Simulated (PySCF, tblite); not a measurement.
# C2H3Br2Cl3Si: geometry, infrared bands and NMR shifts

Wanted: the infrared bands and NMR shifts of C2H3Br2Cl3Si (`ClC(Cl)[Si@](Cl)(Br)CBr`), by calculation.

Computed with tblite 0.8.0 and PySCF 2.14.0, with density-fitted response routines of our own, on a single molecule in the gas phase. Atoms are numbered from 0 throughout.

## 1. The molecule as given

11 atoms, charge 0, multiplicity 1; geometry from: force field or distance geometry start.

Bonds of the start (Å): Cl0–C1 1.79, C1–Cl2 1.75, C1–Si3 1.88, Si3–Cl4 2.10, Si3–Br5 2.24, Si3–C6 1.87, C6–Br7 1.91, C1–H8 1.11, C6–H9 1.09, C6–H10 1.12.

## 2. Optimising the geometry with GFN2-xTB

Job settings and geometry (Å):

```
{"job": {"kind": "relax", "xc": "GFN2-xTB", "basis": "xTB"}, "charge": 0, "multiplicity": 1}
Cl    -1.380300    -1.925400     0.658700
C     -1.374600    -0.417900    -0.314700
Cl    -2.869900     0.478200    -0.180900
Si     0.004800     0.687200     0.335000
Cl    -0.391200     1.026800     2.365100
Br     0.029300     2.619700    -0.788600
C      1.583300    -0.268400     0.055200
Br     1.607700    -0.833100    -1.773600
H     -1.188300    -0.657600    -1.382200
H      2.416900     0.415000     0.224400
H      1.567800    -1.121800     0.775700
```

The run is started by

```console
$ OMP_NUM_THREADS=1 python probes_run.py task.json out
```

One launch serves the whole session: the jobs run in the order shown.

The log of the run:

```text
step      E/eV     max force
  0    -800.36754    2.002
  1    -800.47861    1.170
  2    -800.56122    0.698
  3    -800.58142    0.389
  4    -800.60570    0.376
  5    -800.61629    0.474
  6    -800.62967    0.332
  7    -800.63428    0.154
  8    -800.63826    0.173
  9    -800.64175    0.147
 10    -800.64448    0.142
 11    -800.64646    0.125
 12    -800.64808    0.098
 13    -800.64925    0.088
 14    -800.65008    0.066
 15    -800.65066    0.065
 16    -800.65122    0.073
 17    -800.65194    0.074
 18    -800.65284    0.085
 19    -800.65366    0.071
 20    -800.65424    0.069
 21    -800.65466    0.062
 22    -800.65504    0.053
 23    -800.65547    0.061
 24    -800.65589    0.043
 25    -800.65620    0.047
 26    -800.65644    0.046
 27    -800.65669    0.055
 28    -800.65698    0.059
 29    -800.65730    0.052
 30    -800.65759    0.055
 31    -800.65781    0.038
 32    -800.65799    0.043
 33    -800.65816    0.045
 34    -800.65832    0.039
 35    -800.65846    0.029
 36    -800.65856    0.026
 37    -800.65864    0.025
 38    -800.65871    0.032
 39    -800.65882    0.043
 40    -800.65894    0.044
 41    -800.65903    0.027
 42    -800.65908    0.018
 43    -800.65911    0.016
 44    -800.65916    0.030
 45    -800.65924    0.048
 46    -800.65936    0.051
 47    -800.65946    0.036
 48    -800.65955    0.026
 49    -800.65964    0.040
 50    -800.65980    0.052
 51    -800.66004    0.061
 52    -800.66031    0.049
 53    -800.66049    0.034
 54    -800.66059    0.029
 55    -800.66068    0.031
 56    -800.66077    0.030
 57    -800.66083    0.016
 58    -800.66086    0.012
 59    -800.66088    0.014
 60    -800.66091    0.019
 61    -800.66096    0.026
 62    -800.66101    0.026
 63    -800.66104    0.015
 64    -800.66105    0.008
```

Along the way: (not every step is listed)

| step | energy from step 0 (eV) | largest force (eV/Å) |
| --- | --- | --- |
| 0 | 0.0000 | 2.0018 |
| 1 | -0.1111 | 1.1696 |
| 2 | -0.1937 | 0.6976 |
| 3 | -0.2139 | 0.3892 |
| 4 | -0.2382 | 0.3759 |
| 5 | -0.2488 | 0.4743 |
| 6 | -0.2621 | 0.3315 |
| 7 | -0.2667 | 0.1536 |
| 8 | -0.2707 | 0.1731 |
| 13 | -0.2817 | 0.0877 |
| 18 | -0.2853 | 0.0847 |
| 23 | -0.2879 | 0.0613 |
| 28 | -0.2894 | 0.0589 |
| 33 | -0.2906 | 0.0450 |
| 38 | -0.2912 | 0.0320 |
| 43 | -0.2916 | 0.0162 |
| 48 | -0.2920 | 0.0263 |
| 53 | -0.2930 | 0.0336 |
| 58 | -0.2933 | 0.0119 |
| 59 | -0.2933 | 0.0142 |
| 60 | -0.2934 | 0.0193 |
| 61 | -0.2934 | 0.0263 |
| 62 | -0.2935 | 0.0263 |
| 63 | -0.2935 | 0.0152 |
| 64 | -0.2935 | 0.0077 |

Close pairs (by a distance rule), those that changed most:

| bond | before (Å) | after (Å) | change (Å) |
| --- | --- | --- | --- |
| Si3–Cl4 | 2.096 | 2.000 | -0.096 |
| Si3–C6 | 1.866 | 1.909 | +0.042 |
| C6–Br7 | 1.914 | 1.956 | +0.042 |
| C1–Si3 | 1.883 | 1.924 | +0.041 |
| C1–Cl2 | 1.748 | 1.783 | +0.035 |
| C6–H10 | 1.117 | 1.087 | -0.030 |
| Si3–Br5 | 2.236 | 2.206 | -0.030 |
| C1–H8 | 1.110 | 1.090 | -0.020 |

The final coordinates are the input of the step that follows.

## 3. Vibrational analysis with GFN2-xTB

Job settings and geometry (Å):

```
{"job": {"kind": "ir", "xc": "GFN2-xTB", "basis": "xTB"}, "charge": 0, "multiplicity": 1}
Cl    -1.381157    -1.976391     0.448630
C     -1.449089    -0.374137    -0.333201
Cl    -3.021736     0.398060    -0.000024
Si    -0.020305     0.709029     0.365897
Cl    -0.342099     1.115713     2.297512
Br     0.061856     2.529161    -0.877864
C      1.618942    -0.239108     0.126855
Br     1.769187    -0.888959    -1.711923
H     -1.403395    -0.546505    -1.408461
H      2.488497     0.391081     0.299799
H      1.684722    -1.115274     0.766816
```

The log of the run:

```text
mode    cm-1     km/mol
  1      25.2      0.93
  2      31.6      2.26
  3      50.5      0.41
  4      77.1      5.45
  5      91.9      2.83
  6     108.0      5.63
  7     136.4      0.71
  8     157.7      6.78
  9     196.0     15.40
 10     237.5     30.63
 11     303.6     12.33
 12     404.1     13.24
 13     535.3     25.76
 14     565.9     48.89
 15     616.6    115.22
 16     653.8     24.24
 17     726.2     51.79
 18     740.2     93.37
 19     778.3    114.88
 20    1069.1     14.69
 21    1130.2     25.55
 22    1145.9     24.62
 23    1171.7      4.48
 24    1406.9     37.33
 25    2943.2      4.61
 26    3004.1      7.51
 27    3010.9      5.63
```

Which atoms move in the most intense modes:

| cm⁻¹ | km/mol | atoms |
| --- | --- | --- |
| 238 | 30.6 | Si3 28 %, Cl0 27 %, Cl2 20 %, C6 11 % |
| 535 | 25.8 | Si3 50 %, Cl4 25 %, C1 11 % |
| 566 | 48.9 | C6 73 %, Br7 11 % |
| 617 | 115.2 | C1 47 %, Si3 29 % |
| 726 | 51.8 | H10 34 %, H9 31 %, C6 25 % |
| 740 | 93.4 | C6 49 %, Si3 29 % |
| 778 | 114.9 | C1 57 %, Si3 18 %, H8 11 % |
| 1407 | 37.3 | H9 47 %, H10 46 % |

## 4. Shielding tensors: PBE0/pcSseg-1

Settings changed since step 3:

```diff
@@ -1,2 +1,2 @@
-{"job": {"kind": "ir", "xc": "GFN2-xTB", "basis": "xTB"}, "charge": 0, "multiplicity": 1}
+{"job": {"kind": "nmr", "xc": "PBE0", "basis": "pcSseg-1"}, "charge": 0, "multiplicity": 1}
 Cl    -1.381157    -1.976391     0.448630
```

With the program's defaults for keys left out, this is: GIAO PBE0/pcSseg-1 NMR shielding, non-relativistic, gas phase.

The log of the run:

```text
coarse grid: 57800 points
cycle   1  E = -6894.5709693996  dE = -1.516e+00  |g| = 1.051e+00  |ddm| = 3.580e+00
cycle   2  E = -6894.5078808642  dE =  6.309e-02  |g| = 8.315e-01  |ddm| = 1.285e+00
cycle   3  E = -6894.6074366804  dE = -9.956e-02  |g| = 3.717e-01  |ddm| = 1.132e+00
cycle   4  E = -6894.6427194645  dE = -3.528e-02  |g| = 6.997e-02  |ddm| = 4.064e-01
cycle   5  E = -6894.6434535479  dE = -7.341e-04  |g| = 1.305e-02  |ddm| = 6.269e-02
cycle   6  E = -6894.6434939221  dE = -4.037e-05  |g| = 4.013e-03  |ddm| = 1.870e-02
cycle   7  E = -6894.6434976381  dE = -3.716e-06  |g| = 1.305e-03  |ddm| = 4.483e-03
final grid: 111848 points
cycle   8  E = -6894.6434933860  dE =  4.057e-07  |g| = 1.850e-03  |ddm| = 3.375e-03
cycle   9  E = -6894.6434921886  dE =  1.197e-06  |g| = 2.812e-03  |ddm| = 4.315e-03
cycle  10  E = -6894.6434942580  dE = -2.069e-06  |g| = 1.955e-04  |ddm| = 2.625e-03
cycle  11  E = -6894.6434942641  dE = -6.170e-09  |g| = 1.303e-05  |ddm| = 2.037e-04
cycle  12  E = -6894.6434942642  dE = -5.093e-11  |g| = 3.404e-06  |ddm| = 1.802e-05
converged SCF energy = -6894.6434942642

GIAO shielding tensors (ppm)
atom      isotropic    diamagn.    paramagn.     s11        s22        s33       span
  0 Cl     738.066    1145.685    -407.619    449.346    733.836   1031.014    581.668
  1 C      110.408     248.946    -138.538     65.914    128.245    137.065     71.151
  2 Cl     748.111    1144.207    -396.096    446.772    762.338   1035.223    588.451
  3 Si     325.355     873.332    -547.977    291.541    336.224    348.301     56.760
  4 Cl     902.474    1146.475    -244.001    826.065    867.409   1013.949    187.883
  5 Br    2527.564    3123.745    -596.181   2307.713   2425.430   2849.549    541.837
  6 C      155.130     251.118     -95.988    132.976    152.455    179.959     46.984
  7 Br    2416.753    3121.774    -705.021   2062.223   2142.854   3045.181    982.959
  8 H       25.586      28.047      -2.461     22.398     24.975     29.386      6.988
  9 H       28.718      27.883       0.835     22.240     27.845     36.069     13.829
 10 H       28.491      28.628      -0.138     22.695     27.506     35.271     12.575
```

It took 67 s on 1 thread of Arm Neoverse V2, shared host; peak memory 1 GiB.

The references, computed at this level on geometries of the same kind, shield at (ppm): ¹H TMS 31.72, ¹³C TMS 186.9, ²⁹Si TMS 349.2, ³⁵Cl HCl 950, ⁷⁹Br HBr 2622. Their shielding less the atom's gives the shift. The references are single molecules in the gas phase.

| atoms | environment | σ (ppm) | δ (ppm) | δ scaled to CDCl3 |
| --- | --- | --- | --- | --- |
| C1 | sp3 CH bonded to 2 Cl and Si | 110.4 | 76.5 | 72.8 |
| C6 | sp3 CH2 bonded to Br and Si | 155.1 | 31.8 | 14.3 |
| H8 | hydrogen on an sp3 CH bonded to 2 Cl and Si | 25.59 | 6.13 | 5.89 |
| H10 | hydrogen on an sp3 CH2 bonded to Br and Si | 28.49 | 3.23 | 3.15 |
| H9 | hydrogen on an sp3 CH2 bonded to Br and Si | 28.72 | 3.00 | 2.93 |
| Cl0 | chlorine bonded to C | 738 | 212 | – |
| Cl2 | chlorine bonded to C | 748 | 202 | – |
| Cl4 | chlorine bonded to Si | 902 | 47 | – |
| Si3 | silicon bonded to 2 C, Br, Cl | 325.4 | 23.8 | – |
| Br7 | bromine bonded to C | 2417 | 205 | – |
| Br5 | bromine bonded to Si | 2528 | 94 | – |

The scaled column applies a straight-line fit of computed shieldings to shifts measured in CDCl3, with any fitted terms for Cl, Br or S neighbours (root-mean-square error 0.16 ppm for H, 1.9 ppm for C).

Charges from the same density, by scheme (e):

| atoms | Mulliken | IAO | Hirshfeld | ESP fit |
| --- | --- | --- | --- | --- |
| Cl0 | -0.06 | -0.06 | -0.04 | 0.07 |
| C1 | -0.47 | -0.38 | -0.07 | -0.67 |
| Cl2 | -0.05 | -0.05 | -0.05 | 0.04 |
| Si3 | 1.15 | 1.00 | 0.32 | 0.23 |
| Cl4 | -0.23 | -0.25 | -0.08 | 0.01 |
| Br5 | -0.31 | -0.22 | -0.08 | -0.01 |
| C6 | -0.50 | -0.59 | -0.15 | -0.80 |
| Br7 | -0.15 | -0.03 | -0.02 | 0.01 |

Mayer bond orders: Cl0–C1 0.99, C1–Cl2 1.01, C1–Si3 0.75, Si3–Cl4 1.10, Si3–Br5 1.00, Si3–C6 0.85, C6–Br7 1.00.

Orbitals, density, ELF and potential are computed afterwards from the orbital file.

Frontier orbitals at PBE0/pcSseg-1, with the share of their density that lies nearest to each atom:

| orbital | energy (eV) | lies on |
| --- | --- | --- |
| HOMO | -8.24 | Br7 52 %; Cl2 9 %; Br5 8 % |
| LUMO | -1.04 | Br7 38 %; C6 22 %; Si3 12 % |

ELF in a plane through or near 5 of the atoms.

Ten even steps from ' ' (0.00) to '@' (1.00):
```
                                                        
                                                        
                                                        
                                                        
                                                        
                        ::::::..        ----::          
            ..--..    ..--------..    ==####++..        
          ::@@@@%%::::--....::  ..    ##@@%%##==..      
          ##@@@@@@%%##%%--##%%..##==::##--==++**==..    
          --@@@@@@****@@##....%%@@##**##--##++%%**::    
            ::**##....##%%--**@@++--==%%++++%%%%**::    
              ..==****++--..::**::==::++++%%%%##++::    
            ..::--====--..    ::==++==::  ::----::      
          ..--==++++++==..    ..::::..                  
          ..--++**##**++::    ::----::..                
            ::==++****==..    ::====--..                
              ..--==--::      ..::::..                  
                                                        
                                                        
                                                        
```
The map spans 11.3 Å across and 9.2 Å up, centred on the molecule. Atoms in the plane (x, y in Å): C1 (1.4, -0.5), Cl2 (3.0, 0.3), Si3 (0.0, 0.8), C6 (-1.6, -0.2), H9 (-2.5, 0.5).

On the surface of density 0.002 e/bohr³ the electrostatic potential runs from -0.45 V near Cl2 to 1.44 V near H9.

## 5. Outcome

| quantity | value |
| --- | --- |
| strongest single infrared mode (GFN2-xTB) | 617 cm⁻¹, 115 km/mol |
| zero-point energy (GFN2-xTB) | 30.5 kcal/mol |
| ¹³C shifts against TMS (PBE0/pcSseg-1) | 76.5, 31.8 ppm |
| ¹H shifts against TMS (PBE0/pcSseg-1) | 6.13, 3.23, 3.00 ppm |
| ³⁵Cl shifts against HCl (PBE0/pcSseg-1) | 212, 202, 47 ppm |
| ²⁹Si shifts against TMS (PBE0/pcSseg-1) | 23.8 ppm |
| ⁷⁹Br shifts against HBr (PBE0/pcSseg-1) | 205, 94 ppm |
| surface potential, least and greatest | -0.45 V and 1.44 V |

In words: Relaxing lowered the energy by 0.294 eV in 64 steps; the close pair that moved most is Si3–Cl4, from 2.096 to 2.000 Å. No mode is imaginary among the 27: a minimum at this level. The strongest single mode, at 617 cm⁻¹, moves mainly C1 and Si3. GFN2-xTB is a fitted tight-binding method: band positions and strengths are rough. Its intensities can rank the bands wrongly. C1, C6 stand next to heavy halogen, whose spin-orbit shielding this run leaves out, so the computed shift lies too far downfield, most of all for carbon beside Br or I. The most deshielded hydrogen is H8 (hydrogen on an sp3 CH bonded to 2 Cl and Si), at 6.13 ppm: its carbon carries Cl, which withdraws density. At PBE0/pcSseg-1: The largest span, 983 ppm, is at Br7, where the paramagnetic term is -705 ppm. By nearest atom (PBE0/pcSseg-1), the HOMO sits on Br7 52 %; Cl2 9 % and the LUMO on Br7 38 %; C6 22 %. Spin-orbit coupling is left out, which matters for shieldings and couplings at and beside the heavy atoms.
